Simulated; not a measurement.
Debugging a single point in a Gaussian basis of CH5ClOSSi, SMILES CO[SiH](S)Cl (the DFT code, driven from Python).

Script `energy.py`:
```python
# -*- coding: utf-8 -*-
import dft as az


def main():
    geometry_ang = [
        ('C', (0.6276, -0.4172, -1.4419)),
        ('O', (0.7694, 0.3085, -0.2279)),
        ('Si', (-0.1601, -0.148, 1.074)),
        ('S', (-1.9437, 0.838, 0.9859)),
        ('Cl', (0.887, 0.4916, 2.7188)),
        ('H', (-0.4448, -0.2318, -1.8259)),
        ('H', (0.8472, -1.4351, -1.355)),
        ('H', (1.2972, 0.0776, -2.2015)),
        ('H', (-0.2746, -1.6059, 1.1828)),
        ('H', (-1.5221, 2.0711, 1.0937)),
    ]
    geometry = az.Crystal.molecule()
    for symbol, xyz in geometry_ang:
        geometry = geometry.atom(symbol, xyz)

    calc = geometry.calculation().basis(gaussian='def2-SVPD').functional(az.LibraryFunctional('BHLYP'))
    result = calc.run()
    data = result.report

    print(f'E = {data["free_energy_ev"]:.6f} eV = {data["free_energy_ev"] / 27.211386246:.7f} Ha')
    print('converged:', data.converged, ' doubts:', data['published_state_doubts'] or 'none')


if __name__ == '__main__':
    main()
```

```console
$ python energy.py
E = -34390.556714 eV = -1263.8296485 Ha
Traceback (most recent call last):
  File "energy.py", line 31, in <module>
    main()
    ~~~~^^
  File "energy.py", line 27, in main
    print('converged:', data.converged, ' doubts:', data['published_state_doubts'] or 'none')
                        ^^^^^^^^^^^^^^
AttributeError: 'dict' object has no attribute 'converged'
```

Why does it end like this?

The fault: the report is a dict and is read by key. The change:

```diff
--- before
+++ after
@@ -26,3 +26,3 @@
     print(f'E = {data["free_energy_ev"]:.6f} eV = {data["free_energy_ev"] / 27.211386246:.7f} Ha')
-    print('converged:', data.converged, ' doubts:', data['published_state_doubts'] or 'none')
+    print('converged:', data['converged'], ' doubts:', data['published_state_doubts'] or 'none')
```

After the fix:

Output of `python energy.py`:
```text
E = -34390.556714 eV = -1263.8296485 Ha
converged: True  doubts: none
```

Notes:
- Total energies depend on the basis set; only differences at equal settings carry meaning.
- The geometry is a force-field or estimated start, not a minimum of this method, and the basis set is short of its limit.
- Timing: 9.5 s on 1 thread of Arm Neoverse V1, on a shared host, peak memory 0.43 GiB.
